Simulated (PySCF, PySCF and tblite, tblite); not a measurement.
# C₆H₁₁N: a path driven as pyramidal inversion, and NMR exchange, part 2 of 2

PySCF and tblite. Atoms count from 0. The steps go on from the part before.

## (9) Kinetics and line shapes

Job settings and geometry (Å):

```
{"job": {"smiles": "C=C1CNC(C)C1", "charge": 0, "mult": 1, "motion": "inversion", "what": "nitrogen in a ring", "atoms": [3], "drives": [{"terms": [["t", [11, 2, 4, 3], 0.3333333333333333], ["t", [2, 4, 11, 3], 0.3333333333333333], ["t", [4, 11, 2, 3], 0.3333333333333333]], "neg": true, "n": 8}], "study": "path", "level": {"kind": "nmr", "xc": "PBE0", "basis": "pcSseg-1"}, "fields": [60, 200, 400], "first": 0, "seed": 250, "kind": "path"}, "charge": 0, "multiplicity": 1}
C      2.516350    -0.825192     0.142004
C      1.322711    -0.262944     0.154241
C      1.037219     1.222148     0.234775
N     -0.376315     1.358789     0.561976
C     -1.015021     0.196982    -0.052141
C     -2.380264    -0.087443     0.549168
C     -0.007542    -0.963700     0.101987
H      2.641264    -1.892834     0.075375
H      3.417530    -0.238116     0.193361
H      1.667867     1.741579     0.956497
H      1.202312     1.675726    -0.750987
H     -0.496600     1.302333     1.570510
H     -1.126892     0.431425    -1.119035
H     -3.018836     0.786698     0.451340
H     -2.849988    -0.924258     0.038080
H     -2.288357    -0.333345     1.606217
H     -0.065710    -1.683050    -0.713746
H     -0.188486    -1.498482     1.039015
```

The log of the run:

```text
stationary points (kcal/mol above the start)
  n  kind          group   xTB      DFT    lowest mode
  0  minimum      C1       0.00     0.00      72.3
  1  saddle       C1       5.63     4.68    -545.7
  2  minimum      C1       0.84    -0.22      72.2

GFN2-xTB energies: T/K, barrier G, reaction G (kcal/mol), k forward, k back (1/s)
 150.00     4.03     0.43    4.2e+06    1.8e+07
 200.00     4.00     0.42   1.77e+08   5.05e+08
 250.00     3.98     0.40   1.72e+09   3.84e+09
 298.15     3.97     0.38   7.59e+09   1.44e+10
 350.00     3.98     0.36    2.4e+10   4.03e+10
 400.00     3.99     0.34   5.52e+10   8.45e+10
 500.00     4.05     0.30   1.78e+11    2.4e+11

PBE0/pcSseg-1 + D3(BJ) energies: T/K, barrier G, reaction G (kcal/mol), k forward, k back (1/s)
 150.00     3.09    -0.62   9.99e+07   1.24e+07
 200.00     3.06    -0.64    1.9e+09   3.81e+08
 250.00     3.04    -0.66   1.15e+10   3.06e+09
 298.15     3.03    -0.68   3.74e+10   1.19e+10
 350.00     3.03    -0.70   9.34e+10   3.43e+10
 400.00     3.04    -0.72   1.81e+11   7.34e+10
 500.00     3.10    -0.76    4.6e+11   2.14e+11
```

Barriers by level (kcal/mol; entropies in cal/(mol K)). Zero-point and thermal terms come from xTB in every row. ΔG‡ leaves symmetry out; the rate counts one path; effective ΔG‡, where given, is the barrier that would give that rate by Eyring's equation alone:

```tsv
level	ΔE‡	with zero-point	ΔH‡	ΔS‡	ΔG‡ (298 K)	ΔE of reaction	k at 298 K (1/s)	effective ΔG‡
GFN2-xTB	5.63	4.14	4.20	0.7	3.97	0.84	7.6e+09	3.97
PBE0/pcSseg-1 + D3(BJ)	4.69	3.19	3.25	0.7	3.03	-0.22	3.7e+10	3.03
```

Sites that the driver pairs across this motion, and where their lines would merge (no couplings; faster rotations or exchange between molecules can average them sooner):

```tsv
nucleus	sites: shielding (ppm)	proton frequency (MHz)	spread (Hz)	coalescence (K)	lines at 298 K
¹⁵N	N3: 188.3; N3 (end): 196.9	400	349	not given	–
¹³C	C1: 23.7; C1 (end): 27.2	400	345	not given	–
¹³C	C2: 128.2; C2 (end): 130.5	400	230	not given	–
¹³C	C6: 140.2; C6 (end): 142.4	400	225	not given	–
¹³C	C5: 164.8; C5 (end): 162.9	400	194	not given	–
¹H	H9: 28.09; H9 (end): 27.68	400	162	not given	–
¹³C	C4: 126.7; C4 (end): 128.2	400	154	not given	–
¹H	H17: 29.88; H17 (end): 29.56	400	128	not given	–
```

A dash: the driver gave no coalescence for this row (it judged the minor form too scarce).

Rows that set an atom against itself at the end compare its shielding in the two forms.

## (10) Shieldings, start: PBE0/pcseg-1

Job settings and geometry (Å):

```
{"job": {"kind": "nmr", "xc": "PBE0", "basis": "pcseg-1", "pop": false}, "charge": 0, "multiplicity": 1}
C      2.516350    -0.825192     0.142004
C      1.322711    -0.262944     0.154241
C      1.037219     1.222148     0.234775
N     -0.376315     1.358789     0.561976
C     -1.015021     0.196982    -0.052141
C     -2.380264    -0.087443     0.549168
C     -0.007542    -0.963700     0.101987
H      2.641264    -1.892834     0.075375
H      3.417530    -0.238116     0.193361
H      1.667867     1.741579     0.956497
H      1.202312     1.675726    -0.750987
H     -0.496600     1.302333     1.570510
H     -1.126892     0.431425    -1.119035
H     -3.018836     0.786698     0.451340
H     -2.849988    -0.924258     0.038080
H     -2.288357    -0.333345     1.606217
H     -0.065710    -1.683050    -0.713746
H     -0.188486    -1.498482     1.039015
```

The log of the run:

```text
coarse grid: 14400 points
cycle   1  E = -289.4901059664  dE =  8.745e-01  |g| = 3.943e-01  |ddm| = 4.173e+00
cycle   2  E = -289.4934847582  dE = -3.379e-03  |g| = 3.933e-01  |ddm| = 8.451e-01
cycle   3  E = -289.5325951935  dE = -3.911e-02  |g| = 5.009e-02  |ddm| = 4.122e-01
cycle   4  E = -289.5329654313  dE = -3.702e-04  |g| = 2.947e-02  |ddm| = 6.921e-02
cycle   5  E = -289.5331673105  dE = -2.019e-04  |g| = 6.773e-03  |ddm| = 3.461e-02
cycle   6  E = -289.5331765078  dE = -9.197e-06  |g| = 2.791e-03  |ddm| = 1.009e-02
final grid: 137336 points
cycle   7  E = -289.5746957792  dE = -3.699e-05  |g| = 9.792e-03  |ddm| = 3.896e-02
cycle   8  E = -289.5746741144  dE =  2.166e-05  |g| = 1.356e-02  |ddm| = 2.601e-02
cycle   9  E = -289.5747199952  dE = -4.588e-05  |g| = 1.986e-03  |ddm| = 1.614e-02
cycle  10  E = -289.5747209880  dE = -9.928e-07  |g| = 2.276e-04  |ddm| = 1.921e-03
cycle  11  E = -289.5747209976  dE = -9.656e-09  |g| = 1.175e-04  |ddm| = 3.340e-04
cycle  12  E = -289.5747210007  dE = -3.123e-09  |g| = 2.018e-05  |ddm| = 1.413e-04
cycle  13  E = -289.5747210008  dE = -8.617e-11  |g| = 5.600e-06  |ddm| = 3.229e-05
converged SCF energy = -289.5747210008

GIAO shielding tensors (ppm)
atom      isotropic    diamagn.    paramagn.     s11        s22        s33       span
  0 C       88.433     251.778    -163.345    -14.288    104.781    174.807    189.095
  1 C       32.710     263.427    -230.717    -70.825     43.157    125.799    196.624
  2 C      137.316     242.790    -105.473    100.404    142.506    169.039     68.635
  3 N      197.038     321.847    -124.809    153.451    202.504    235.159     81.708
  4 C      133.969     245.624    -111.656     97.908    137.810    166.188     68.280
  5 C      173.804     245.209     -71.404    157.333    167.523    196.556     39.223
  6 C      148.333     248.465    -100.133    123.718    146.521    174.759     51.042
  7 H       26.487      30.960      -4.473     23.500     24.545     31.417      7.917
  8 H       26.609      30.167      -3.557     23.621     24.985     31.221      7.600
  9 H       28.212      29.878      -1.666     23.991     27.435     33.210      9.219
 10 H       28.151      29.233      -1.081     22.966     27.538     33.950     10.984
 11 H       31.376      34.733      -3.357     23.797     31.576     38.755     14.958
 12 H       28.839      31.582      -2.743     25.849     26.584     34.083      8.233
 13 H       30.148      28.100       2.047     25.744     27.623     37.075     11.332
 14 H       30.428      28.621       1.807     26.014     28.057     37.214     11.200
 15 H       31.176      29.930       1.246     27.674     29.458     36.397      8.723
 16 H       29.274      31.950      -2.677     25.274     28.328     34.219      8.945
 17 H       30.013      32.180      -2.168     25.440     30.398     34.200      8.760
```

Run time: 17 s. Hardware: 1 thread of AMD EPYC 7B13, shared host; peak memory 0.76 GiB.

Key values: HOMO -6.62 eV, LUMO 0.31 eV; dipole 1.04 D.

## (11) Single-point energy, saddle of leg 1: PBE0/pcseg-1

Job settings and geometry (Å):

```
{"job": {"kind": "sp", "xc": "PBE0", "basis": "pcseg-1", "pop": false}, "charge": 0, "multiplicity": 1}
C      2.509346    -0.824766    -0.339815
C      1.325774    -0.285020    -0.115581
C      1.066233     1.153653     0.239959
N     -0.344236     1.301470     0.050169
C     -1.032343     0.121610    -0.391435
C     -2.326757    -0.116901     0.385337
C      0.002852    -0.993788    -0.179492
H      2.617424    -1.865360    -0.593732
H      3.416918    -0.249841    -0.269938
H      1.371527     1.352213     1.282725
H      1.651252     1.828862    -0.405326
H     -0.828507     2.148135     0.265839
H     -1.285561     0.191032    -1.468685
H     -3.027471     0.696380     0.209568
H     -2.790996    -1.047238     0.067025
H     -2.119759    -0.171561     1.452043
H     -0.023771    -1.746941    -0.965042
H     -0.181924    -1.491940     0.776382
```

The log of the run:

```text
coarse grid: 14400 points
cycle   1  E = -289.4818782780  dE =  9.263e-01  |g| = 4.009e-01  |ddm| = 4.194e+00
cycle   2  E = -289.4794124261  dE =  2.466e-03  |g| = 4.295e-01  |ddm| = 8.746e-01
cycle   3  E = -289.5254446469  dE = -4.603e-02  |g| = 4.118e-02  |ddm| = 4.575e-01
cycle   4  E = -289.5256820257  dE = -2.374e-04  |g| = 2.473e-02  |ddm| = 6.534e-02
cycle   5  E = -289.5258187044  dE = -1.367e-04  |g| = 3.469e-03  |ddm| = 2.659e-02
cycle   6  E = -289.5258208782  dE = -2.174e-06  |g| = 1.586e-03  |ddm| = 5.504e-03
final grid: 137336 points
cycle   7  E = -289.5675988407  dE = -3.418e-05  |g| = 9.160e-03  |ddm| = 3.659e-02
cycle   8  E = -289.5675818393  dE =  1.700e-05  |g| = 1.236e-02  |ddm| = 2.368e-02
cycle   9  E = -289.5676205203  dE = -3.868e-05  |g| = 2.013e-03  |ddm| = 1.460e-02
cycle  10  E = -289.5676215380  dE = -1.018e-06  |g| = 1.765e-04  |ddm| = 1.951e-03
cycle  11  E = -289.5676215444  dE = -6.431e-09  |g| = 8.718e-05  |ddm| = 2.688e-04
cycle  12  E = -289.5676215461  dE = -1.670e-09  |g| = 2.036e-05  |ddm| = 1.022e-04
cycle  13  E = -289.5676215462  dE = -9.163e-11  |g| = 4.121e-06  |ddm| = 3.063e-05
converged SCF energy = -289.5676215462
```

It took 7.7 s on 1 thread of AMD EPYC 7B13, shared host; peak memory 0.59 GiB.

This run: HOMO -5.65 eV, LUMO 0.38 eV; dipole 0.60 D.

## (12) Shieldings, end: PBE0/pcseg-1

Job settings and geometry (Å):

```
{"job": {"kind": "nmr", "xc": "PBE0", "basis": "pcseg-1", "pop": false}, "charge": 0, "multiplicity": 1}
C      2.512960    -0.851187    -0.002211
C      1.328699    -0.295330     0.172456
C      1.067628     1.163486     0.443740
N     -0.342159     1.210106     0.787402
C     -1.006550     0.166314     0.020840
C     -2.373505    -0.154146     0.607512
C     -0.003889    -0.989265     0.121108
H      2.618875    -1.901733    -0.211872
H      3.422502    -0.278401     0.060041
H      1.668105     1.546956     1.273370
H      1.318704     1.751174    -0.457697
H     -0.753833     2.124855     0.644406
H     -1.125646     0.445462    -1.044959
H     -3.039229     0.700509     0.510767
H     -2.816408    -1.000423     0.088233
H     -2.272280    -0.394893     1.662409
H     -0.080408    -1.691861    -0.707238
H     -0.165758    -1.533939     1.054029
```

The log of the run:

```text
coarse grid: 14400 points
cycle   1  E = -289.4888031807  dE =  8.930e-01  |g| = 4.025e-01  |ddm| = 4.180e+00
cycle   2  E = -289.4878148034  dE =  9.884e-04  |g| = 4.225e-01  |ddm| = 9.056e-01
cycle   3  E = -289.5330170660  dE = -4.520e-02  |g| = 4.443e-02  |ddm| = 4.683e-01
cycle   4  E = -289.5333013802  dE = -2.843e-04  |g| = 2.564e-02  |ddm| = 6.212e-02
cycle   5  E = -289.5334470052  dE = -1.456e-04  |g| = 4.521e-03  |ddm| = 2.702e-02
cycle   6  E = -289.5334504049  dE = -3.400e-06  |g| = 2.458e-03  |ddm| = 7.183e-03
final grid: 137336 points
cycle   7  E = -289.5753054860  dE = -3.168e-05  |g| = 1.014e-02  |ddm| = 3.631e-02
cycle   8  E = -289.5752771499  dE =  2.834e-05  |g| = 1.472e-02  |ddm| = 2.751e-02
cycle   9  E = -289.5753317555  dE = -5.461e-05  |g| = 2.119e-03  |ddm| = 1.732e-02
cycle  10  E = -289.5753328876  dE = -1.132e-06  |g| = 1.917e-04  |ddm| = 1.991e-03
cycle  11  E = -289.5753328947  dE = -7.051e-09  |g| = 1.008e-04  |ddm| = 2.954e-04
cycle  12  E = -289.5753328969  dE = -2.250e-09  |g| = 2.091e-05  |ddm| = 1.153e-04
cycle  13  E = -289.5753328970  dE = -9.345e-11  |g| = 4.972e-06  |ddm| = 2.929e-05
converged SCF energy = -289.5753328970

GIAO shielding tensors (ppm)
atom      isotropic    diamagn.    paramagn.     s11        s22        s33       span
  0 C       87.449     251.268    -163.819    -16.343    105.211    173.479    189.822
  1 C       36.156     262.340    -226.184    -70.384     45.441    133.410    203.794
  2 C      139.580     242.943    -103.363    113.839    134.842    170.058     56.219
  3 N      204.914     321.386    -116.472    152.492    205.421    256.828    104.337
  4 C      135.525     245.386    -109.860    109.184    132.753    164.639     55.456
  5 C      171.670     244.833     -73.163    153.618    165.947    195.445     41.827
  6 C      150.714     246.478     -95.765    128.124    148.266    175.751     47.627
  7 H       26.532      30.748      -4.216     23.371     24.878     31.347      7.976
  8 H       26.670      29.818      -3.148     23.574     25.130     31.306      7.732
  9 H       27.807      28.832      -1.025     23.359     26.707     33.354      9.996
 10 H       27.958      29.778      -1.820     22.995     27.266     33.612     10.616
 11 H       31.436      33.614      -2.178     22.621     30.613     41.074     18.454
 12 H       28.693      31.990      -3.297     25.885     26.471     33.723      7.839
 13 H       30.537      28.722       1.815     26.208     28.232     37.170     10.962
 14 H       30.618      28.706       1.912     26.079     28.449     37.326     11.247
 15 H       30.773      29.169       1.604     27.350     28.897     36.073      8.722
 16 H       29.444      31.656      -2.212     25.559     28.631     34.143      8.584
 17 H       29.675      30.996      -1.321     25.085     29.763     34.175      9.090
```

Wall time 17 s (1 thread of AMD EPYC 7B13, shared host); peak memory 0.76 GiB.

Key values: HOMO -6.34 eV, LUMO 0.33 eV; dipole 1.07 D.

## (13) Second level: PBE0/pcseg-1 + D3(BJ)

Job settings and geometry (Å):

```
{"job": {"smiles": "C=C1CNC(C)C1", "charge": 0, "mult": 1, "motion": "inversion", "what": "nitrogen in a ring", "atoms": [3], "drives": [{"terms": [["t", [11, 2, 4, 3], 0.3333333333333333], ["t", [2, 4, 11, 3], 0.3333333333333333], ["t", [4, 11, 2, 3], 0.3333333333333333]], "neg": true, "n": 8}], "study": "path", "level": {"kind": "nmr", "xc": "PBE0", "basis": "pcseg-1", "wide": true}, "fields": [60, 200, 400], "first": 0, "seed": 250, "kind": "pathvar"}, "charge": 0, "multiplicity": 1}
C      2.516350    -0.825192     0.142004
C      1.322711    -0.262944     0.154241
C      1.037219     1.222148     0.234775
N     -0.376315     1.358789     0.561976
C     -1.015021     0.196982    -0.052141
C     -2.380264    -0.087443     0.549168
C     -0.007542    -0.963700     0.101987
H      2.641264    -1.892834     0.075375
H      3.417530    -0.238116     0.193361
H      1.667867     1.741579     0.956497
H      1.202312     1.675726    -0.750987
H     -0.496600     1.302333     1.570510
H     -1.126892     0.431425    -1.119035
H     -3.018836     0.786698     0.451340
H     -2.849988    -0.924258     0.038080
H     -2.288357    -0.333345     1.606217
H     -0.065710    -1.683050    -0.713746
H     -0.188486    -1.498482     1.039015
```

The log of the run:

```text
stationary points (kcal/mol above the start)
  n  kind          group   xTB      DFT    lowest mode
  0  minimum      C1       0.00     0.00      72.3
  1  saddle       C1       5.63     4.53    -545.7
  2  minimum      C1       0.84    -0.32      72.2

GFN2-xTB energies: T/K, barrier G, reaction G (kcal/mol), k forward, k back (1/s)
 150.00     4.03     0.43    4.2e+06    1.8e+07
 200.00     4.00     0.42   1.77e+08   5.05e+08
 250.00     3.98     0.40   1.72e+09   3.84e+09
 298.15     3.97     0.38   7.59e+09   1.44e+10
 350.00     3.98     0.36    2.4e+10   4.03e+10
 400.00     3.99     0.34   5.52e+10   8.45e+10
 500.00     4.05     0.30   1.78e+11    2.4e+11

PBE0/pcSseg-1 + D3(BJ) energies: T/K, barrier G, reaction G (kcal/mol), k forward, k back (1/s)
 150.00     3.09    -0.62   9.99e+07   1.24e+07
 200.00     3.06    -0.64    1.9e+09   3.81e+08
 250.00     3.04    -0.66   1.15e+10   3.06e+09
 298.15     3.03    -0.68   3.74e+10   1.19e+10
 350.00     3.03    -0.70   9.34e+10   3.43e+10
 400.00     3.04    -0.72   1.81e+11   7.34e+10
 500.00     3.10    -0.76    4.6e+11   2.14e+11

PBE0/pcseg-1 + D3(BJ) energies: T/K, barrier G, reaction G (kcal/mol), k forward, k back (1/s)
 150.00     2.93    -0.72   1.67e+08   1.48e+07
 200.00     2.90    -0.74    2.8e+09   4.36e+08
 250.00     2.88    -0.76   1.57e+10   3.41e+09
 298.15     2.88    -0.78   4.84e+10   1.31e+10
 350.00     2.88    -0.80   1.16e+11    3.7e+10
 400.00     2.89    -0.82   2.19e+11   7.85e+10
 500.00     2.95    -0.86   5.36e+11   2.26e+11
```

Barriers by level (kcal/mol; entropies in cal/(mol K)). Zero-point and thermal terms come from xTB in every row. ΔG‡ leaves symmetry out; the rate counts one path; effective ΔG‡, where given, is the barrier that would give that rate by Eyring's equation alone:

```tsv
level	ΔE‡	with zero-point	ΔH‡	ΔS‡	ΔG‡ (298 K)	ΔE of reaction	k at 298 K (1/s)	effective ΔG‡
GFN2-xTB	5.63	4.14	4.20	0.7	3.97	0.84	7.6e+09	3.97
PBE0/pcSseg-1 + D3(BJ)	4.69	3.19	3.25	0.7	3.03	-0.22	3.7e+10	3.03
PBE0/pcseg-1 + D3(BJ)	4.53	3.04	3.10	0.7	2.88	-0.32	4.8e+10	2.88
```

## (14) Summary of results

This closing draws on all 2 parts.

```
                        quantity                             value
barrier (PBE0/pcSseg-1 + D3(BJ))  ΔE‡ 4.7, ΔG‡(298 K) 3.0 kcal/mol
              barrier (GFN2-xTB)                  ΔE‡ 5.6 kcal/mol
                   rate at 298 K                       3.7e+10 s⁻¹
                 end of the path      -0.2 kcal/mol from the start
```

In words: DFT puts the top 4.7 kcal/mol above the start (xTB: 5.6); the rate from the DFT barrier is 3.7e+10 s⁻¹ at 298 K. An error of 1.4 kcal/mol changes that rate tenfold. PBE0/pcseg-1 + D3(BJ) moves the barrier from 4.7 to 4.5 kcal/mol.
